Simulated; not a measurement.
# Dy4Au: one candidate of a structure search, part 2 of 2

Where does this trial cell of Dy4Au go when cell and atoms are let free?

DFT PBE, scalar-relativistic, plane waves, PAW; 4f electrons in the core of a trivalent norm-conserving potential. The steps go on from the part before.

## 4. Final relaxation

The end of the coarse run is made exact in the group found at a tolerance of 0.06 Å and reduced to its primitive cell.

Contents of input.yaml:

```yaml
crystal:
  lattice:
    - [5.5666524511, 0.0, 0.0]
    - [0.0, 5.5666524511, 0.0]
    - [0.0, 0.0, 5.5666524511]
  atoms:
    - { symbol: Dy, position: [0.2814916159, 0.2814916159, 0.2814916159] }
    - { symbol: Dy, position: [0.7185083841, 0.7185083841, 0.2814916159] }
    - { symbol: Dy, position: [0.2814916159, 0.7185083841, 0.7185083841] }
    - { symbol: Dy, position: [0.7185083841, 0.2814916159, 0.7185083841] }
    - { symbol: Au, position: [0.0, 0.0, 0.0] }
basis:
  ecutwfc: 630
kpoints:
  mp_grid: { grid: [8, 8, 8] }
hamiltonian:
  xc: pbe
  pseudopotentials:
    kind: paw
    paw: { Dy: "pseudopotentials/pbe/nc/lanthanide_3plus/Dy.nc.paw" }
scf:
  occupations: { method: gaussian, width: 0.1 }
output:
  forces: true
  stress: true
  eigenvalues: true
  write_density: true
  write_potential: true
  elf: true
  volumetric_format: npy
relax:
  adjacent_minimum: "off"
  f_tol: 0.01
  max_steps: 80
  cell: { stress_tol: 0.05 }
```

On the command line:

```console
> dft run input.yaml --threads 1 --pin off --max-ram 2560MiB --backend cpu --events-out ev --progress --plain --runs-dir out
```

The log of the run:

```text
Warning: RAYON_NUM_THREADS=1 ignored (pool sized by the plan → 1); use --threads N
Dy: read from a norm-conserving record beside PAW files; such a site has no one-centre terms, and under a hybrid no exact exchange with its core (scaled_semilocal), whatever hamiltonian.pseudopotentials.frozen_core_exchange says
Engine: dft, x86_64-unknown-linux-gnu
Pseudopotentials: kind: paw
Pseudopotential: Dy, nc, valence charge 11, recommended cutoff 625.861884 eV (normal), <dir>
Pseudopotential: Au, paw, valence charge 19, recommended cutoff 420 eV (normal), Au.paw
Functional definition: PBE
  parameter kappa = 0.804
  parameter beta = 0.06672455060314922
  exchange = pbe_x(kappa = kappa, mu = beta*pi^2/3)
  correlation = pbe_c(beta = beta)
Crystal: 5 atoms, lattice volume = 172.497 Å³
Basis set: ecut = 630 eV, 6187 PW (Γ), exchange–correlation on 96×96×96 points (8 copies of the dense FFT grid, shifted against one another)
Bands: 38, of which v1, the nominal top of the filled ones, is band 32 counted from 1 (31 counted from 0)
Symmetry: 24 space group operations
Space group: P-43m (ITA 215), of the structure as read, at distance tolerance 5.6e-5 Å
k-points: 35 of 512 (time reversal used)
Non-local potential: Dy, projectors of the file, l = 0: 2, l = 1: 2, l = 2: 2, l = 3: 1
Non-local potential: Au, projectors of the file, l = 0: 3, l = 1: 2, l = 2: 2, l = 3: 1
PAW form: soft (Blöchl's): semilocal exchange-correlation on the pseudo side does not see the compensation charge
PAW one-centre angular grid: Au, 590 points (default); XC on 64 Gauss nodes
Initial density: superposition of atomic densities (chi_scale 0.1, normalization cell, long waves kept (reshape's long-wave potential 0.01 eV rms))
Initial wavefunctions: pseudopotential atomic-orbital guess
Functional: x = pbe(κ = 0.804, μ = 0.2195149727645171), c = pbe(β = 0.06672455060314922)
SCF iter   1: F=—  HF=-17910.476894 eV  |F-HF|=—  |Δ(HF+E_count)|=         —  Δρ=3.19e-1  dr2=5.27e2  ethr=3.10e-3  ⟨swp⟩=9.7  Hψ=6837  notcnv=0
preconditioner: auto → Kerker (q_TF=auto, 2.307 Å⁻¹)  [metal: Δε(μ)=0.005 eV  Ē_g=2.637 eV  σ=0.100 eV  W_gap=0.03  n_scr=32 (ndim 8)  ℏωp=13.6 eV  f_vac=0.000  D(μ)=10.01/eV (n_scr^D=92)]
SCF iter   2: F=—  HF=-17882.261270 eV  |F-HF|=—  |Δ(HF+E_count)|=    2.82e1  Δρ=1.23e-1  dr2=3.63e1  ethr=3.10e-3  ⟨swp⟩=10.3  Hψ=7584  notcnv=0  defer=30
SCF iter   3: F=—  HF=-17875.328461 eV  |F-HF|=—  |Δ(HF+E_count)|=    6.93e0  Δρ=5.83e-2  dr2=9.73e0  ethr=3.10e-3  ⟨swp⟩=6.4  Hψ=3834  notcnv=0  defer=37
SCF iter   4: F=—  HF=-17873.226207 eV  |F-HF|=—  |Δ(HF+E_count)|=    2.10e0  Δρ=7.98e-3  dr2=1.88e-1  ethr=3.10e-3  ⟨swp⟩=6.3  Hψ=3929  notcnv=0  defer=36
SCF iter   5: F=—  HF=-17873.181580 eV  |F-HF|=—  |Δ(HF+E_count)|=   4.46e-2  Δρ=3.05e-3  dr2=3.62e-2  ethr=2.99e-4  ⟨swp⟩=3.5  Hψ=2745  notcnv=0  defer=36
SCF iter   6: F=—  HF=-17873.173291 eV  |F-HF|=—  |Δ(HF+E_count)|=   8.29e-3  Δρ=9.26e-4  dr2=2.31e-3  ethr=5.75e-5  ⟨swp⟩=2.7  Hψ=2083  notcnv=0  defer=35
SCF iter   7: F=—  HF=-17873.173275 eV  |F-HF|=—  |Δ(HF+E_count)|=   1.56e-5  Δρ=1.90e-4  dr2=9.42e-5  ethr=3.67e-6  ⟨swp⟩=3.5  Hψ=2497  notcnv=0  defer=35
SCF iter   8: F=—  HF=-17873.173184 eV  |F-HF|=—  |Δ(HF+E_count)|=   9.10e-5  Δρ=7.51e-5  dr2=2.51e-5  ethr=1.50e-7  ⟨swp⟩=3.1  Hψ=2576  notcnv=0  defer=35
SCF iter   9: F=—  HF=-17873.173182 eV  |F-HF|=—  |Δ(HF+E_count)|=   1.88e-6  Δρ=4.50e-5  dr2=9.56e-6  ethr=3.99e-8  ⟨swp⟩=2.7  Hψ=2150  notcnv=0  defer=36
SCF iter  10: F=-17873.173181 eV  HF=-17873.173181 eV  |F-HF|=1.93e-8  |Δ(HF+E_count)|=   1.73e-6  Δρ=4.56e-6  dr2=5.27e-8  ethr=1.59e-10  ⟨swp⟩=34.2  Hψ=18684  notcnv=0
SCF 1 converged in 10 iterations: F = -17873.173181 eV  dr2 = 5.27e-8
relax step   1: F+E_penalty+E_count = -17873.17318070 eV  Δ(F+E_penalty+E_count) = +0.000e0 eV  max|allowed force component| = 2.222e-2 eV/Å  Δτ_max = 0.0000 Å  P = +0.112 GPa  Ω = 172.497 Å³  (10 SCF iters, dr2 threshold 1.00e-7 eV, accepted)
Crystal: 5 atoms, lattice volume = 172.787 Å³
Initial density: handed on by an earlier stage of this run
Initial wavefunctions: those handed on with the density
iter 1 solved again at ethr=1.15e-6 eV; its pass at ethr=3.10e-3 eV (dr2=7.28e-4 eV) is discarded
SCF iter   1: F=—  HF=-17873.173542 eV  |F-HF|=—  |Δ(HF+E_count)|=         —  Δρ=4.34e-4  dr2=7.81e-4  ethr=1.15e-6  ⟨swp⟩=4.0  Hψ=8140  notcnv=0
preconditioner: auto → Kerker (q_TF=auto, 2.306 Å⁻¹)  [metal: Δε(μ)=0.005 eV  Ē_g=4.090 eV  σ=0.100 eV  W_gap=0.03  n_scr=32 (ndim 8)  ℏωp=13.5 eV  f_vac=0.000  D(μ)=13.46/eV (n_scr^D=170)]
SCF iter   2: F=—  HF=-17873.173414 eV  |F-HF|=—  |Δ(HF+E_count)|=   1.27e-4  Δρ=2.09e-4  dr2=2.38e-4  ethr=1.15e-6  ⟨swp⟩=1.1  Hψ=1359  notcnv=0
SCF iter   3: F=—  HF=-17873.173373 eV  |F-HF|=—  |Δ(HF+E_count)|=   4.18e-5  Δρ=2.26e-5  dr2=3.30e-6  ethr=3.78e-7  ⟨swp⟩=3.2  Hψ=2309  notcnv=0
SCF iter   4: F=—  HF=-17873.173278 eV  |F-HF|=—  |Δ(HF+E_count)|=   9.48e-5  Δρ=1.02e-5  dr2=1.96e-7  ethr=5.23e-9  ⟨swp⟩=3.1  Hψ=3078  notcnv=0
SCF iter   5: F=—  HF=-17873.173278 eV  |F-HF|=—  |Δ(HF+E_count)|=   1.11e-8  Δρ=3.42e-6  dr2=4.69e-8  ethr=4.98e-11  ⟨swp⟩=21.5  Hψ=13569  notcnv=0
SCF iter   6: F=-17873.173278 eV  HF=-17873.173278 eV  |F-HF|=2.28e-9  |Δ(HF+E_count)|=   7.12e-9  Δρ=1.23e-6  dr2=4.64e-9  ethr=4.98e-11  ⟨swp⟩=13.5  Hψ=10259  notcnv=0
SCF 2 converged in 6 iterations: F = -17873.173278 eV  dr2 = 4.64e-9
relax step   2: F+E_penalty+E_count = -17873.17327785 eV  Δ(F+E_penalty+E_count) = -9.716e-5 eV  max|allowed force component| = 1.348e-2 eV/Å  Δτ_max = 0.0042 Å  P = +0.004 GPa  Ω = 172.787 Å³  energy of the carried Pulay correction = -1.340e-4 eV  (6 SCF iters, dr2 threshold 3.14e-8 eV, accepted)
Crystal: 5 atoms, lattice volume = 172.899 Å³
iter 1 solved again at ethr=6.24e-7 eV; its pass at ethr=3.10e-3 eV (dr2=3.93e-4 eV) is discarded
SCF iter   1: F=—  HF=-17873.173470 eV  |F-HF|=—  |Δ(HF+E_count)|=         —  Δρ=2.15e-4  dr2=4.11e-4  ethr=6.24e-7  ⟨swp⟩=2.3  Hψ=6609  notcnv=0
preconditioner: auto → Kerker (q_TF=auto, 2.306 Å⁻¹)  [metal: Δε(μ)=0.002 eV  Ē_g=4.096 eV  σ=0.100 eV  W_gap=0.01  n_scr=32 (ndim 8)  ℏωp=13.5 eV  f_vac=0.000  D(μ)=13.54/eV (n_scr^D=170)]
SCF iter   2: F=—  HF=-17873.173430 eV  |F-HF|=—  |Δ(HF+E_count)|=   4.05e-5  Δρ=1.18e-4  dr2=1.31e-4  ethr=6.24e-7  ⟨swp⟩=1.2  Hψ=1343  notcnv=0
SCF iter   3: F=—  HF=-17873.173401 eV  |F-HF|=—  |Δ(HF+E_count)|=   2.89e-5  Δρ=1.08e-5  dr2=2.94e-7  ethr=2.07e-7  ⟨swp⟩=3.0  Hψ=2180  notcnv=0
SCF iter   4: F=—  HF=-17873.173309 eV  |F-HF|=—  |Δ(HF+E_count)|=   9.14e-5  Δρ=7.19e-6  dr2=1.40e-7  ethr=1.80e-11  ⟨swp⟩=24.3  Hψ=15108  notcnv=0
SCF iter   5: F=—  HF=-17873.173309 eV  |F-HF|=—  |Δ(HF+E_count)|=   2.19e-8  Δρ=3.14e-6  dr2=5.87e-8  ethr=2.22e-10  ⟨swp⟩=3.0  Hψ=2273  notcnv=0
SCF iter   6: F=-17873.173309 eV  HF=-17873.173309 eV  |F-HF|=5.58e-9  |Δ(HF+E_count)|=   8.10e-9  Δρ=1.19e-6  dr2=7.73e-9  ethr=1.80e-11  ⟨swp⟩=12.4  Hψ=11476  notcnv=0
SCF 3 converged in 6 iterations: F = -17873.173309 eV  dr2 = 7.73e-9
relax step   3: F+E_penalty+E_count = -17873.17330924 eV  Δ(F+E_penalty+E_count) = -3.139e-5 eV  max|allowed force component| = 4.183e-4 eV/Å  Δτ_max = 0.0019 Å  P = -0.008 GPa  Ω = 172.899 Å³  energy of the carried Pulay correction = -1.859e-4 eV  (6 SCF iters, dr2 threshold 1.14e-8 eV, accepted)
Initial wavefunctions: pseudopotential atomic-orbital guess (no wavefunctions were taken with the density)
iter 1 solved again at ethr=7.12e-7 eV; its pass at ethr=3.10e-3 eV (dr2=4.49e-4 eV) is discarded
SCF iter   1: F=—  HF=-17873.173566 eV  |F-HF|=—  |Δ(HF+E_count)|=         —  Δρ=5.47e-6  dr2=1.81e-8  ethr=7.12e-7  ⟨swp⟩=6.3  Hψ=11660  notcnv=0
eigensolver tolerance schedule: the retry pair's looser diagonalisation over-reported the residual by 24735.37 of it (diagonalisation noise at an unbounded share of the residual, at the tolerance the schedule requests for it); recorded, not acted on — ethr = c·dr2/N_el stays at c = 1.0e-1
preconditioner: auto → Kerker (q_TF=auto, 2.306 Å⁻¹)  [metal: Δε(μ)=0.003 eV  Ē_g=4.092 eV  σ=0.100 eV  W_gap=0.01  n_scr=32 (ndim 8)  ℏωp=13.5 eV  f_vac=0.000  D(μ)=13.51/eV (n_scr^D=170)]
SCF iter   2: F=—  HF=-17873.173478 eV  |F-HF|=—  |Δ(HF+E_count)|=   8.75e-5  Δρ=2.78e-6  dr2=4.64e-9  ethr=2.88e-11  ⟨swp⟩=6.3  Hψ=5231  notcnv=0
SCF iter   3: F=—  HF=-17873.173478 eV  |F-HF|=—  |Δ(HF+E_count)|=  9.97e-10  Δρ=1.61e-6  dr2=1.89e-9  ethr=7.36e-12  ⟨swp⟩=2.3  Hψ=2109  notcnv=0
SCF iter   4: F=—  HF=-17873.173478 eV  |F-HF|=—  |Δ(HF+E_count)|=  6.51e-10  Δρ=2.31e-7  dr2=1.11e-10  ethr=3.00e-12  ⟨swp⟩=2.5  Hψ=2554  notcnv=0
SCF iter   5: F=-17873.173478 eV  HF=-17873.173478 eV  |F-HF|=1.09e-11  |Δ(HF+E_count)|=  2.18e-11  Δρ=1.30e-7  dr2=3.21e-11  ethr=1.00e-12  ⟨swp⟩=16.9  Hψ=9590  notcnv=0
SCF 4 converged in 5 iterations: F = -17873.173478 eV  dr2 = 3.21e-11
relax step   4: F+E_penalty+E_count = -17873.17347838 eV  Δ(F+E_penalty+E_count) = -1.691e-4 eV  max|allowed force component| = 4.415e-4 eV/Å  Δτ_max = 0.0000 Å  P = -0.006 GPa  Ω = 172.899 Å³  stress off target by 5.50e-3 GPa  SCF on the basis re-selected at this cell (its energy is not comparable with the rows above)  (5 SCF iters)
basis re-selected at this cell: Δ(F+E_penalty+E_count) = -1.691e-4 eV, ΔP = +0.002 GPa vs the last step (what re-selecting the basis moved, of the pressure what is left beyond the Pulay correction that the steps carried, after the strain that the cell walked since its last selection, with what the two solves' SCF thresholds leave and, on support functions, any second-order correction that the steps lacked; it is no measure of the basis error at this ecutwfc). This SCF's stress stands 5.50e-3 GPa from its target on what of the cell is left free (relax.cell.stress_tol is 5.00e-2 GPa) and its largest allowed force component is 4.42e-4 eV/Å (relax.f_tol is 1.00e-2 eV/Å): within both
SCF converged after 5 iterations
Free energy (F): -17873.173478 eV
Harris-Foulkes:  -17873.173478 eV  (|F-HF|=1.09e-11)
Internal energy: -17873.105926 eV  (E = F + TS)
E sigma→0 (E₀):  -17873.139702 eV
Entropy (-TS):   -0.067552 eV (-13.510 meV/atom)
Fermi energy:    9.105999 eV
--- Per-component energies (eV) ---
  E_band       = -1006.549227
  E_kinetic    = 1748.118861
  E_local      = -5905.509581  (includes V_loc(G=0)·N_el)
  E_nonlocal   = 165.430851
  E_hartree    = 2209.617299
  E_xc         = -1414.894971
  E_vxc        = -1072.984699  (∫ρ·V_xc dr)
  E_paw        = -9705.514641  (= ΣΔE_a)
  E_vpaw       = -360.839506  (= ΣTr[D̂ρ^β])
  E_aug_tail   = 0.000199  (compensation charges beyond the density's cutoff)
  E_ewald      = -4970.353943
  E_smearing   = -0.067552  (= −TS)
  E_closure    = 0.000000  (closes the sum)
  Σ components = -17873.173478   (vs F -17873.173478, Δ=0.00e0)
--- Forces (eV/Å), atoms counted from 1 ---
  atom   1  Dy     0.00044153     0.00044153     0.00044153
  atom   2  Dy    -0.00044153    -0.00044153     0.00044153
  atom   3  Dy     0.00044153    -0.00044153    -0.00044153
  atom   4  Dy    -0.00044153     0.00044153    -0.00044153
  atom   5  Au    -0.00000000    -0.00000000    -0.00000000
  max |Σ_I F_I| component: 6.53e-17 eV/Å
--- Stress (GPa, compression-positive) ---
       -0.005503       0.000000      -0.000000
       -0.000000      -0.005503      -0.000000
       -0.000000      -0.000000      -0.005503
  P = ⅓ Tr σ = -0.0055 GPa (-0.055 kbar)
--- Band table (eV; the first three rows and the last of 35) ---
  k-point 0: bands = ["-97.2323", "-48.6450", "-48.6450", "-48.6450", "-38.8082", "-38.7729", "-38.7729", "-38.7729", "-14.8126", "-14.6817", "-14.6817", "-14.5785", "-14.5785", "-14.5785", "-14.4878", "-14.4878", "-14.4878", "-14.3912", "-14.3912", "-14.3912", "3.5346", "4.0837", "4.0837", "4.1254", "4.1254", "4.1254", "7.3692", "7.6536", "7.6536", "7.6536", "9.0287", "9.0287", "9.3179", "10.7827", "10.7827", "10.7827", "10.9234", "10.9234"]
  k-point 1: bands = ["-97.2323", "-48.6450", "-48.6450", "-48.6450", "-38.8075", "-38.7736", "-38.7729", "-38.7729", "-14.8084", "-14.6777", "-14.6768", "-14.5830", "-14.5830", "-14.5810", "-14.4920", "-14.4832", "-14.4832", "-14.3990", "-14.3915", "-14.3915", "3.6235", "4.0857", "4.0931", "4.1212", "4.1212", "4.1230", "7.1630", "7.7544", "7.7544", "7.7612", "9.0291", "9.0614", "9.3428", "10.5884", "10.8050", "10.8257", "10.8257", "10.8591"]
  k-point 2: bands = ["-97.2323", "-48.6450", "-48.6450", "-48.6450", "-38.8058", "-38.7753", "-38.7729", "-38.7729", "-14.7978", "-14.6673", "-14.6640", "-14.5925", "-14.5925", "-14.5868", "-14.5028", "-14.4733", "-14.4733", "-14.4194", "-14.3923", "-14.3923", "3.8614", "4.0907", "4.1115", "4.1115", "4.1199", "4.1299", "6.6939", "7.9768", "8.0394", "8.0394", "9.0299", "9.1512", "9.3871", "10.2132", "10.5716", "10.6867", "10.9209", "10.9209"]
  k-point 34: bands = ["-97.2323", "-48.6450", "-48.6450", "-48.6450", "-38.7972", "-38.7765", "-38.7765", "-38.7765", "-14.8212", "-14.7134", "-14.7134", "-14.7134", "-14.5172", "-14.5172", "-14.4419", "-14.4419", "-14.4419", "-14.4136", "-14.4136", "-14.4136", "4.1380", "4.1380", "4.1380", "4.1856", "4.1856", "4.7535", "7.2862", "7.2862", "7.2862", "8.5203", "9.0727", "9.0727", "9.0727", "10.3206", "10.3206", "10.3206", "10.9083", "10.9083"]
--- Relaxed structure (3 steps of the walk, 3 accepted, 1 SCFs on fresh bases) ---
  F+E_penalty+E_count = -17873.17347838 eV   max|allowed force component| = 4.415e-4 eV/Å   (the final SCF, on the basis selected at the relaxed cell)
  cell:  # Å, volume = 172.8986 Å³
    - [5.5709661952477445, 1.604941620322695e-35, -2.5679065925163143e-34]
    - [1.604941620322695e-35, 5.5709661952477445, -8.345696425678021e-34]
    - [-2.5679065925163143e-34, -8.345696425678021e-34, 5.5709661952477445]
  atoms:
    - { symbol: Dy, position: [0.28173594294076637, 0.28173594294076637, 0.28173594294076637] }
    - { symbol: Dy, position: [0.7182640570592338, 0.7182640570592338, 0.28173594294076637] }
    - { symbol: Dy, position: [0.28173594294076637, 0.7182640570592338, 0.7182640570592338] }
    - { symbol: Dy, position: [0.7182640570592338, 0.28173594294076637, 0.7182640570592338] }
    - { symbol: Au, position: [-1.5581388376725557e-20, -3.1162776753451084e-20, -2.337208256508832e-20] }
```

Wall time 6.3 min (1 thread of Intel Xeon at 2.50GHz (Skylake/Cascade Lake), shared host); peak memory 0.64 GiB.

Relaxation path:

| step | energy from step 1 (eV/cell) | largest force component (eV/Å) | pressure (GPa) | volume (Å³) |
| --- | --- | --- | --- | --- |
| 1 | 0.0000 | 0.0222 | 0.11 | 172.50 |
| 2 | -0.0001 | 0.0135 | 0.00 | 172.79 |
| 3 | -0.0001 | 0.0004 | -0.01 | 172.90 |
| 4 | -0.0003 | 0.0004 | -0.01 | 172.90 |

Step 1 is the start. Step 4 repeats the geometry before it on a plane-wave basis chosen anew for that cell, so its energy need not be comparable with the rows above.

|  | before | after | change |
| --- | --- | --- | --- |
| a (Å) | 5.567 | 5.571 | +0.1 % |
| b (Å) | 5.567 | 5.571 | +0.1 % |
| c (Å) | 5.567 | 5.571 | +0.1 % |
| volume (Å³/atom) | 34.50 | 34.58 | +0.2 % |
| shortest distance (Å) | 2.714 | 2.719 | +0.2 % |
| space group (0.01 Å) | P-43m | P-43m | same |

The run keeps the 24 symmetry operations of the start, so it could not have lowered the symmetry.

Density in a lattice plane of the grid's cell (edges 5.57 and 5.57 Å, at 0.282 of the third edge), which holds Dy.

Values in e/Å³, 12 rows by 12 columns:
```
0.13 0.10 0.08 0.07 0.06 0.07 0.08 0.14 0.31 0.35 0.21 0.14
0.10 0.08 0.06 0.06 0.06 0.07 0.12 0.66 2.10 2.35 0.98 0.21
0.08 0.07 0.06 0.06 0.06 0.08 0.19 1.69 2.24 1.65 2.35 0.35
0.08 0.06 0.06 0.06 0.07 0.09 0.18 1.47 2.57 2.24 2.10 0.31
0.07 0.07 0.07 0.08 0.09 0.10 0.13 0.47 1.47 1.69 0.66 0.14
0.07 0.08 0.12 0.19 0.18 0.13 0.12 0.13 0.18 0.19 0.12 0.08
0.07 0.14 0.66 1.69 1.47 0.47 0.13 0.10 0.09 0.08 0.07 0.07
0.08 0.31 2.10 2.24 2.57 1.47 0.18 0.09 0.07 0.06 0.06 0.06
0.08 0.35 2.35 1.65 2.24 1.69 0.19 0.08 0.06 0.06 0.06 0.07
0.10 0.21 0.98 2.35 2.10 0.66 0.12 0.07 0.06 0.06 0.06 0.08
0.13 0.14 0.21 0.35 0.31 0.14 0.08 0.07 0.06 0.07 0.08 0.10
0.15 0.13 0.10 0.08 0.08 0.07 0.07 0.07 0.08 0.08 0.10 0.13
```
Columns run along the first of these edges and rows up along the second, over one cell in 12 and 12 even steps from the bottom left corner. Atoms in the plane (fractional): Dy at (0.28, 0.28), Dy at (0.72, 0.72).

ELF in the same plane.

Ten even steps from '0' (0.09) to '9' (0.85):
```
333222112233210000000123
333222333432000245421012
122233344421014899985200
012334444310038997899510
012344554310059940179720
013444554310059940179720
023444444320038986799610
134332222221015899997300
233110000111001356652001
321000000001110000000012
210025665310011100001133
100379999851012222223343
001699768983002344444432
002797104995001345544431
002797104995001345544321
001599879983001344443321
100258999841012444333222
321012454200023433322233
332100000001233221122233
333210000012321000001233
```
Columns run along the first of these edges and rows up along the second, over one cell in 24 and 20 even steps from the bottom left corner. Atoms in the plane (fractional): Dy at (0.28, 0.28), Dy at (0.72, 0.72).

Both are smooth fields of the valence electrons: close to the nuclei they are not physical.

The highest ELF values outside the cores: 0.84 between the atoms, 2.3 Å from Dy.

## 5. Changed: mp_grid.grid [3, 3, 3], dr2_threshold 1.0e-06, ecutwfc left out

Contents of input.yaml:

```yaml
crystal:
  lattice:
    - [5.5709661952, 0.0, 0.0]
    - [0.0, 5.5709661952, 0.0]
    - [0.0, 0.0, 5.5709661952]
  atoms:
    - { symbol: Dy, position: [0.2817359429, 0.2817359429, 0.2817359429] }
    - { symbol: Dy, position: [0.7182640571, 0.7182640571, 0.2817359429] }
    - { symbol: Dy, position: [0.2817359429, 0.7182640571, 0.7182640571] }
    - { symbol: Dy, position: [0.7182640571, 0.2817359429, 0.7182640571] }
    - { symbol: Au, position: [0.0, 0.0, 0.0] }
kpoints:
  mp_grid: { grid: [3, 3, 3] }
hamiltonian:
  xc: pbe
  pseudopotentials:
    kind: paw
    paw: { Dy: "pseudopotentials/pbe/nc/lanthanide_3plus/Dy.nc.paw" }
scf:
  occupations: { method: gaussian, width: 0.1 }
  convergence: { dr2_threshold: 1.0e-06 }
output:
  forces: true
  eigenvalues: true
  stress: true
```

On the command line:

```console
> dft run input.yaml --threads 1 --pin off --max-ram 2560MiB --backend cpu --events-out ev --progress --plain --runs-dir out
```

The log of the run, cut to the lines that bear on the results:

```text
Warning: scf.convergence.dr2_threshold = 1e-6 eV is looser than this run's default, which is 1e-7 eV or tighter. The error in the forces grows as the threshold's square root, so leave the key out unless less accurate forces are enough
Warning: output.stress: scf.convergence.dr2_threshold = 1e-6 eV is looser than the 5e-10 eV advised for a printed stress (1e-10 eV for each atom of the cell: 5). What an SCF threshold leaves in a stress goes as its square root, and in the free energy as the threshold itself, and one [...]
Warning: RAYON_NUM_THREADS=1 ignored (pool sized by the plan → 1); use --threads N
Dy: read from a norm-conserving record beside PAW files; such a site has no one-centre terms, and under a hybrid no exact exchange with its core (scaled_semilocal), whatever hamiltonian.pseudopotentials.frozen_core_exchange says
[...]
[... 4 set-up lines as earlier in the session ...]
[...]
Crystal: 5 atoms, lattice volume = 172.899 Å³
[...]
Bands: 38, of which v1, the nominal top of the filled ones, is band 32 counted from 1 (31 counted from 0)
[... 2 set-up lines as earlier in the session ...]
k-points: 4 of 27 (time reversal used)
[...]
SCF iter   1: F=—  HF=-17910.633997 eV  |F-HF|=—  |Δ(HF+E_count)|=         —  Δρ=3.18e-1  dr2=5.25e2  ethr=3.10e-3  ⟨swp⟩=12.0  Hψ=847  notcnv=0
[...]
SCF iter  10: F=-17873.167941 eV  HF=-17873.167941 eV  |F-HF|=2.34e-7  |Δ(HF+E_count)|=   6.62e-6  Δρ=1.01e-5  dr2=3.54e-7  ethr=1.59e-9  ⟨swp⟩=24.5  Hψ=1323  notcnv=0
[...]
SCF converged after 10 iterations
Free energy (F): -17873.167941 eV
[...]
E sigma→0 (E₀):  -17873.135544 eV
Entropy (-TS):   -0.064794 eV (-12.959 meV/atom)
Fermi energy:    9.119362 eV
[...]
--- Forces (eV/Å), atoms counted from 1 ---
  atom   1  Dy    -0.01190504    -0.01190504    -0.01190504
  atom   2  Dy     0.01190504     0.01190504    -0.01190504
  atom   3  Dy    -0.01190504     0.01190504     0.01190504
  atom   4  Dy     0.01190504    -0.01190504     0.01190504
  atom   5  Au     0.00000000     0.00000000    -0.00000000
[...]
--- Stress (GPa, compression-positive) ---
       -0.052899      -0.000000      -0.000000
        0.000000      -0.052899      -0.000000
       -0.000000      -0.000000      -0.052899
  P = ⅓ Tr σ = -0.0529 GPa (-0.529 kbar)
--- Band table (eV) ---
[...]
```

It took 12 s on 1 thread of Intel Xeon at 2.50GHz (Skylake/Cascade Lake), shared host; peak memory 0.41 GiB.

```tsv
run	ending	energy change	pressure (GPa)	gap (eV)	force (eV/Å)	cycles	time
step 4	converged	0	0.0	0.00	0.00	-	6.3 min
variant	converged	+1.1 meV/atom	-0.1	0.00	0.02	10	12 s
```

Changing the k-point mesh, convergence setting and cutoff moves the energy by +1.1 meV/atom. More than one kind of setting changed, and this run alone doesn't tell their shares apart.

## 6. Summary of results

This closing draws on all 2 parts. Changes of volume or cell count from the first structure of part 1.

| quantity | value |
| --- | --- |
| symmetry at the end (tolerance 0.05 Å) | space group P-43m (No. 215) |
| conventional cell | a = 5.571 Å, b = 5.571 Å, c = 5.571 Å, α = 90.00°, β = 90.00°, γ = 90.00° |
| volume | 34.58 Å³/atom |
| energy over the elements | +0.15 eV/atom |
| gap on the mesh | none (metal) |

The space group P-43m (No. 215) is kept, and the volume per atom grows by 28.6 % from the first guess. The formation energy is positive, so the separate elements lie lower. No finished test with a distortion of lower symmetry is shown, so the end may be a saddle point. The runs treat Au, Dy without spin-orbit coupling. The lanthanide's 4f electrons sit in the core of its potential, so it is trivalent by construction and shows no f bands or moments.

